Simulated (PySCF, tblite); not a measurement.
**C₆H₁₅AlSi: geometry, infrared bands and NMR shifts**

Wanted: the infrared bands and NMR shifts of C₆H₁₅AlSi (`C[CH2][Al]1[CH2]C[SiH2]C[CH2]1`), by calculation.

Computed with tblite 0.8.0 and PySCF 2.14.0, with density-fitted response routines of our own, on a single molecule in the gas phase. Atoms count from 0, in the outputs and in this text.

## Step 1: The molecule as given

23 atoms, charge 0, multiplicity 1; geometry from: force field or distance geometry start.

Bonds of the start (Å): C0–C1 1.51, C1–Al2 2.00, Al2–C3 1.98, C3–C4 1.50, C4–Si5 1.83, Si5–C6 1.82, C6–C7 1.48, C7–Al2 1.97, C0–H8 1.12, C0–H9 1.10, C0–H10 1.10, C1–H11 1.11, C1–H12 1.13, C3–H13 1.11, C3–H14 1.11, C4–H15 1.12, C4–H16 1.12, Si5–H17 1.48, Si5–H18 1.49, C6–H19 1.11, C6–H20 1.13, C7–H21 1.11, C7–H22 1.11.

## Step 2: Relaxing the molecule with GFN2-xTB

What the job is given:

```
{"job": {"kind": "relax", "xc": "GFN2-xTB", "basis": "xTB"}, "charge": 0, "multiplicity": 1}
C      3.295600     0.908200     0.035900
C      2.547000    -0.334100    -0.366100
Al     0.663800    -0.308000     0.294400
C     -0.443300    -1.895000    -0.121400
C     -1.866700    -1.583700    -0.466400
Si    -2.622200    -0.164000     0.399800
C     -1.722900     1.415600     0.451800
C     -0.253400     1.433700     0.242000
H      2.600100     1.787400     0.023100
H      3.774800     0.796200     1.019200
H      4.067700     1.099700    -0.723700
H      2.554800    -0.404500    -1.471700
H      2.993100    -1.265400     0.084500
H     -0.330700    -2.652100     0.680600
H      0.004200    -2.354300    -1.027800
H     -2.453100    -2.488300    -0.154300
H     -2.010400    -1.543100    -1.581200
H     -3.923900     0.088500    -0.255300
H     -2.972600    -0.552200     1.790600
H     -2.178000     2.114300    -0.283600
H     -1.911700     1.904900     1.452600
H      0.229200     2.098900     0.993200
H     -0.046000     1.924300    -0.733000
```

Run with:

```sh
$ OMP_NUM_THREADS=1 python probes_run.py task.json out
```

This one command runs all jobs of the session in turn.

What it wrote:

```text
step      E/eV     max force
  0    -630.99505    3.022
  1    -631.32980    1.043
  2    -631.41803    0.868
  3    -631.53376    0.589
  4    -631.59992    0.511
  5    -631.63450    0.307
  6    -631.65273    0.257
  7    -631.66321    0.267
  8    -631.67251    0.248
  9    -631.68273    0.204
 10    -631.69270    0.232
 11    -631.70131    0.206
 12    -631.70790    0.178
 13    -631.71340    0.170
 14    -631.71957    0.168
 15    -631.72731    0.295
 16    -631.73609    0.340
 17    -631.74488    0.240
 18    -631.75356    0.218
 19    -631.76309    0.215
 20    -631.77428    0.349
 21    -631.78496    0.321
 22    -631.79268    0.195
 23    -631.79885    0.219
 24    -631.80607    0.236
 25    -631.81494    0.326
 26    -631.82313    0.243
 27    -631.82774    0.129
 28    -631.82992    0.130
 29    -631.83226    0.194
 30    -631.83497    0.160
 31    -631.83797    0.085
 32    -631.83936    0.099
 33    -631.84156    0.105
 34    -631.84389    0.124
 35    -631.84671    0.091
 36    -631.84910    0.101
 37    -631.85128    0.102
 38    -631.85364    0.135
 39    -631.85640    0.141
 40    -631.85905    0.109
 41    -631.86121    0.092
 42    -631.86299    0.088
 43    -631.86474    0.089
 44    -631.86668    0.116
 45    -631.86868    0.120
 46    -631.87046    0.090
 47    -631.87192    0.075
 48    -631.87313    0.079
 49    -631.87415    0.114
 50    -631.87528    0.103
 51    -631.87659    0.073
 52    -631.87755    0.053
 53    -631.87826    0.063
 54    -631.87887    0.054
 55    -631.87943    0.052
 56    -631.88005    0.048
 57    -631.88062    0.047
 58    -631.88112    0.047
 59    -631.88156    0.039
 60    -631.88204    0.043
 61    -631.88258    0.050
 62    -631.88310    0.043
 63    -631.88357    0.051
 64    -631.88405    0.054
 65    -631.88468    0.071
 66    -631.88551    0.073
 67    -631.88646    0.073
 68    -631.88739    0.073
 69    -631.88839    0.074
 70    -631.88975    0.107
 71    -631.89186    0.139
 72    -631.89458    0.160
 73    -631.89635    0.232
 74    -631.90131    0.152
 75    -631.90629    0.106
 76    -631.91166    0.156
 77    -631.91307    0.332
 78    -631.92116    0.208
 79    -631.92537    0.137
 80    -631.93142    0.233
 81    -631.93472    0.159
 82    -631.94168    0.161
 83    -631.95069    0.149
 84    -631.95372    0.170
 85    -631.95702    0.127
 86    -631.96169    0.134
 87    -631.96654    0.135
 88    -631.97013    0.118
 89    -631.97282    0.119
 90    -631.97565    0.114
 91    -631.97967    0.158
 92    -631.98416    0.128
 93    -631.98768    0.121
 94    -631.99007    0.121
 95    -631.99193    0.133
 96    -631.99366    0.104
 97    -631.99512    0.051
 98    -631.99554    0.041
 99    -631.99590    0.040
100    -631.99627    0.040
101    -631.99672    0.040
102    -631.99703    0.033
103    -631.99725    0.034
104    -631.99742    0.030
105    -631.99760    0.029
106    -631.99775    0.024
107    -631.99786    0.020
108    -631.99794    0.019
109    -631.99803    0.017
110    -631.99811    0.021
111    -631.99817    0.017
112    -631.99823    0.016
113    -631.99829    0.019
114    -631.99836    0.020
115    -631.99845    0.026
116    -631.99857    0.023
117    -631.99872    0.027
118    -631.99888    0.029
119    -631.99904    0.029
120    -631.99921    0.033
121    -631.99939    0.028
122    -631.99955    0.026
123    -631.99966    0.024
124    -631.99975    0.023
125    -631.99986    0.025
126    -632.00004    0.040
127    -632.00029    0.050
128    -632.00056    0.040
129    -632.00077    0.032
130    -632.00094    0.027
131    -632.00114    0.033
132    -632.00141    0.042
133    -632.00171    0.043
134    -632.00202    0.037
135    -632.00236    0.045
136    -632.00285    0.060
137    -632.00352    0.076
138    -632.00427    0.068
139    -632.00483    0.044
140    -632.00521    0.049
141    -632.00549    0.060
142    -632.00580    0.047
143    -632.00626    0.033
144    -632.00655    0.029
145    -632.00682    0.027
146    -632.00705    0.030
147    -632.00722    0.025
148    -632.00738    0.019
149    -632.00749    0.020
150    -632.00758    0.020
151    -632.00766    0.018
152    -632.00773    0.014
153    -632.00778    0.012
154    -632.00781    0.011
155    -632.00784    0.010
156    -632.00787    0.011
157    -632.00791    0.010
```

Step by step: (not every step is listed)

```tsv
step	energy from step 0 (eV)	largest force (eV/Å)
0	0.0000	3.0220
1	-0.3347	1.0427
2	-0.4230	0.8679
3	-0.5387	0.5885
4	-0.6049	0.5114
5	-0.6395	0.3066
6	-0.6577	0.2575
7	-0.6682	0.2668
8	-0.6775	0.2477
22	-0.7976	0.1954
36	-0.8541	0.1014
50	-0.8802	0.1027
64	-0.8890	0.0541
78	-0.9261	0.2076
92	-0.9891	0.1281
106	-1.0027	0.0237
120	-1.0042	0.0332
134	-1.0070	0.0367
148	-1.0123	0.0193
152	-1.0127	0.0139
153	-1.0127	0.0124
154	-1.0128	0.0106
155	-1.0128	0.0102
156	-1.0128	0.0110
157	-1.0129	0.0100
```

Distances of close pairs at the start and the end, largest changes first:

```tsv
bond	before (Å)	after (Å)	change (Å)
Si5–C6	1.818	1.905	+0.087
C4–Si5	1.827	1.904	+0.078
C6–C7	1.485	1.543	+0.059
C3–C4	1.497	1.542	+0.045
Al2–C7	1.969	2.008	+0.038
C6–H20	1.130	1.094	-0.035
C0–C1	1.505	1.537	+0.032
C0–H8	1.121	1.089	-0.032
```

The end geometry stands in the next job.

## Step 3: Vibrational analysis with GFN2-xTB

What the job is given:

```
{"job": {"kind": "ir", "xc": "GFN2-xTB", "basis": "xTB"}, "charge": 0, "multiplicity": 1}
C      3.388758     0.892633    -0.032040
C      2.574995    -0.274096    -0.615267
Al     0.640350    -0.224865    -0.084721
C     -0.469609    -1.894046    -0.126393
C     -1.942083    -1.594046    -0.473943
Si    -2.676875    -0.187853     0.579355
C     -1.789379     1.441470     0.146983
C     -0.296659     1.437560     0.538882
H      2.997747     1.847378    -0.381926
H      3.334613     0.891236     1.056508
H      4.439199     0.831904    -0.319950
H      2.715117    -0.284463    -1.705912
H      3.013953    -1.222931    -0.268819
H     -0.448764    -2.384197     0.859889
H     -0.074404    -2.651829    -0.821172
H     -2.547973    -2.498168    -0.363250
H     -2.006567    -1.310338    -1.527718
H     -4.112421    -0.051632     0.284167
H     -2.501156    -0.487917     2.011979
H     -1.874309     1.609667    -0.930121
H     -2.302492     2.280493     0.627198
H     -0.239772     1.490929     1.638291
H      0.172979     2.370096     0.190996
```

What it wrote:

```text
mode    cm-1     km/mol
  1      -4.9      0.06
  2      40.2      0.17
  3      69.8      0.22
  4     122.0      0.72
  5     127.1      2.00
  6     150.6      4.00
  7     184.7      2.39
  8     204.9      6.36
  9     239.9      4.36
 10     258.0      1.18
 11     318.0     19.30
 12     462.6      0.24
 13     481.8     38.53
 14     483.8     32.15
 15     523.8     99.82
 16     576.0      0.11
 17     590.8     48.05
 18     627.9     22.83
 19     644.2    215.65
 20     670.9     28.03
 21     673.4    229.08
 22     730.0      3.47
 23     759.0    148.86
 24     803.4    173.01
 25     803.9    174.69
 26     904.3      1.71
 27     967.1     16.59
 28    1024.7      1.64
 29    1029.3      1.87
 30    1032.9     19.14
 31    1035.6     13.68
 32    1044.3     42.06
 33    1095.7      7.75
 34    1101.6      0.94
 35    1215.6      5.27
 36    1227.1      4.37
 37    1245.6      0.67
 38    1251.7      1.35
 39    1278.9      2.57
 40    1285.1      3.51
 41    1408.1      0.21
 42    1460.0      0.32
 43    1463.3      0.63
 44    1464.4      0.25
 45    1484.7      0.11
 46    1489.4      3.51
 47    1503.9      1.06
 48    1505.6      2.04
 49    2164.0    332.73
 50    2188.0    395.55
 51    2833.6     14.19
 52    2838.2     74.13
 53    2847.1     39.83
 54    2861.7     47.99
 55    2864.9     74.82
 56    2877.0     63.69
 57    2924.0     81.71
 58    2927.9     89.77
 59    2949.9     25.60
 60    2952.7     71.81
 61    2982.4     78.56
 62    2997.6     43.45
 63    3009.0     29.13
```

Which atoms move in the most intense modes:

```tsv
cm⁻¹	km/mol	atoms
524	99.8	H12 21 %, H11 17 %, C7 12 %
644	215.7	Al2 42 %, C1 18 %
673	229.1	H17 21 %, Al2 21 %, H18 17 %
759	148.9	H18 44 %, H17 33 %
803	173.0	H15 20 %, C4 17 %, H16 16 %, Si5 15 %
804	174.7	H20 20 %, C6 17 %, H19 16 %, Si5 15 %
2164	332.7	H18 96 %
2188	395.6	H17 96 %
```

## Step 4: Nuclear shieldings: PBE0/pcSseg-1

The job, as its differences from that of step 3:

```diff
@@ -1,2 +1,2 @@
-{"job": {"kind": "ir", "xc": "GFN2-xTB", "basis": "xTB"}, "charge": 0, "multiplicity": 1}
+{"job": {"kind": "nmr", "xc": "PBE0", "basis": "pcSseg-1"}, "charge": 0, "multiplicity": 1}
 C      3.388758     0.892633    -0.032040
```

Method: GIAO PBE0/pcSseg-1 NMR shielding, non-relativistic, gas phase.

What it wrote:

```text
coarse grid: 19064 points
cycle   1  E = -768.8630375958  dE =  3.753e-01  |g| = 6.186e-01  |ddm| = 4.170e+00
cycle   2  E = -768.8162425354  dE =  4.680e-02  |g| = 7.510e-01  |ddm| = 1.214e+00
cycle   3  E = -768.9664849560  dE = -1.502e-01  |g| = 4.478e-02  |ddm| = 7.068e-01
cycle   4  E = -768.9668960303  dE = -4.111e-04  |g| = 2.197e-02  |ddm| = 7.249e-02
cycle   5  E = -768.9670134818  dE = -1.175e-04  |g| = 6.934e-03  |ddm| = 2.611e-02
cycle   6  E = -768.9670257544  dE = -1.227e-05  |g| = 1.124e-03  |ddm| = 6.925e-03
cycle   7  E = -768.9670260704  dE = -3.160e-07  |g| = 2.610e-04  |ddm| = 1.454e-03
final grid: 171648 points
cycle   8  E = -769.0134689774  dE = -3.314e-05  |g| = 9.263e-03  |ddm| = 2.402e-02
cycle   9  E = -769.0134564349  dE =  1.254e-05  |g| = 1.161e-02  |ddm| = 1.797e-02
cycle  10  E = -769.0134915827  dE = -3.515e-05  |g| = 4.702e-04  |ddm| = 1.009e-02
cycle  11  E = -769.0134916230  dE = -4.029e-08  |g| = 2.117e-04  |ddm| = 6.278e-04
cycle  12  E = -769.0134916346  dE = -1.155e-08  |g| = 4.281e-05  |ddm| = 2.142e-04
cycle  13  E = -769.0134916350  dE = -4.216e-10  |g| = 1.072e-05  |ddm| = 4.807e-05
converged SCF energy = -769.0134916350

GIAO shielding tensors (ppm)
atom      isotropic    diamagn.    paramagn.     s11        s22        s33       span
  0 C      175.419     245.053     -69.634    168.191    172.023    186.043     17.852
  1 C      176.455     253.041     -76.587    163.056    176.856    189.453     26.397
  2 Al     258.671     798.869    -540.198    205.098    221.135    349.780    144.682
  3 C      172.764     252.711     -79.947    163.210    171.045    184.039     20.829
  4 C      176.509     249.922     -73.413    170.516    177.541    181.471     10.955
  5 Si     390.554     878.687    -488.134    356.793    398.173    416.695     59.901
  6 C      176.382     249.433     -73.050    170.412    177.212    181.524     11.112
  7 C      175.077     252.543     -77.466    165.880    171.353    187.999     22.119
  8 H       30.505      30.111       0.394     25.889     29.833     35.794      9.905
  9 H       30.802      29.947       0.855     26.542     29.399     36.465      9.922
 10 H       30.244      26.662       3.582     24.859     27.900     37.973     13.114
 11 H       31.114      32.000      -0.886     26.642     29.862     36.839     10.197
 12 H       31.082      31.965      -0.883     26.478     30.362     36.407      9.928
 13 H       31.020      32.281      -1.261     26.937     29.939     36.184      9.247
 14 H       30.419      31.827      -1.408     25.221     29.147     36.889     11.667
 15 H       30.246      28.528       1.718     24.357     28.360     38.022     13.665
 16 H       30.765      31.145      -0.380     27.265     29.146     35.885      8.620
 17 H       27.505      28.321      -0.816     24.004     25.079     33.431      9.427
 18 H       27.659      29.171      -1.512     24.888     25.793     32.295      7.408
 19 H       30.742      31.090      -0.347     27.034     29.155     36.038      9.004
 20 H       30.190      28.834       1.356     24.324     28.393     37.854     13.530
 21 H       31.053      32.444      -1.391     26.550     30.299     36.309      9.759
 22 H       30.181      32.172      -1.992     24.506     29.286     36.749     12.243
```

Wall time 2.2 min (1 thread of Intel Xeon at 2.50GHz, shared host); peak memory 1.1 GiB.

The references, computed at this level on geometries of the same kind, shield at (ppm): 1H TMS 31.72, 13C TMS 186.9, 29Si TMS 349.2, 27Al AlH4- 490.0. Their shielding less the atom's gives the shift. The references are single molecules in the gas phase. Shifts against hydride references such as AlH4− lie on their own scale. Atoms listed in one row are averaged.

```tsv
atoms	environment	σ (ppm)	δ (ppm)
C3, C7	sp3 CH2 bonded to Al	173.9	13.0
C0	methyl carbon	175.4	11.5
C4, C6	sp3 CH2 bonded to Si	176.4	10.5
C1	sp3 CH2 bonded to Al	176.5	10.5
H17, H18	hydrogen on a silicon bonded to 2 C, in a 6-membered ring	27.58	4.14
H15, H16, H19, H20	hydrogen on an sp3 CH2 bonded to Si	30.49	1.23
H8, H9, H10	hydrogen on a methyl carbon	30.52	1.20
H13, H14, H21, H22	hydrogen on an sp3 CH2 bonded to Al	30.67	1.05
H11, H12	hydrogen on an sp3 CH2 bonded to Al	31.10	0.62
Al2	aluminium bonded to 3 C, in a 6-membered ring	258.7	231.3
Si5	silicon bonded to 2 C, 2 H, in a 6-membered ring	390.6	-41.4
```

The run also stored atomic charges by several schemes (e):

```tsv
atoms	Mulliken	IAO	Hirshfeld	ESP fit
C0	-0.28	-0.40	-0.12	-0.04
C1	-0.67	-0.60	-0.22	-0.18
Al2	1.06	1.00	0.56	0.59
C3, C7	-0.62	-0.60	-0.22	-0.24
C4, C6	-0.52	-0.52	-0.16	-0.09
Si5	0.64	0.74	0.33	0.30
```

Mayer bond orders: C0–C1 1.03, C1–Al2 0.85, Al2–C3 0.84, C3–C4 1.01, C4–Si5 0.92, Si5–C6 0.92, C6–C7 1.01, C7–Al2 0.84.

Ring of atoms Al2, C3, C4, Si5, C6, C7: NICS(0) 0.4, NICS(1) -0.6, NICS(1)zz 5.3 ppm (means of both faces).

## Step 5: Results

| quantity | value |
| --- | --- |
| strongest single infrared mode (GFN2-xTB) | 2188 cm⁻¹, 396 km/mol |
| zero-point energy (GFN2-xTB) | 116.2 kcal/mol |
| 13C shifts against TMS (PBE0/pcSseg-1, means over atoms taken as alike) | 13.0, 11.5, 10.5, 10.5 ppm |
| 1H shifts against TMS (PBE0/pcSseg-1, means over atoms taken as alike) | 4.14, 1.23, 1.20, 1.05, 0.62 ppm |
| 27Al shifts against AlH4- (PBE0/pcSseg-1) | 231.3 ppm |
| 29Si shifts against TMS (PBE0/pcSseg-1) | -41.4 ppm |

**Reading.** Relaxing lowered the energy by 1.013 eV in 157 steps; the close pair that moved most is Si5–C6, from 1.818 to 1.905 Å. The lowest mode is slightly imaginary (5i cm⁻¹), a soft motion within the noise of the Hessian, so the minimum is not strictly shown. The strongest single mode, at 2188 cm⁻¹, moves mainly H17. Unscaled tight-binding wavenumbers are off by several per cent, some by more. Its intensities can rank the bands wrongly. At PBE0/pcSseg-1: The largest span, 145 ppm, is at Al2, where the paramagnetic term is -540 ppm.
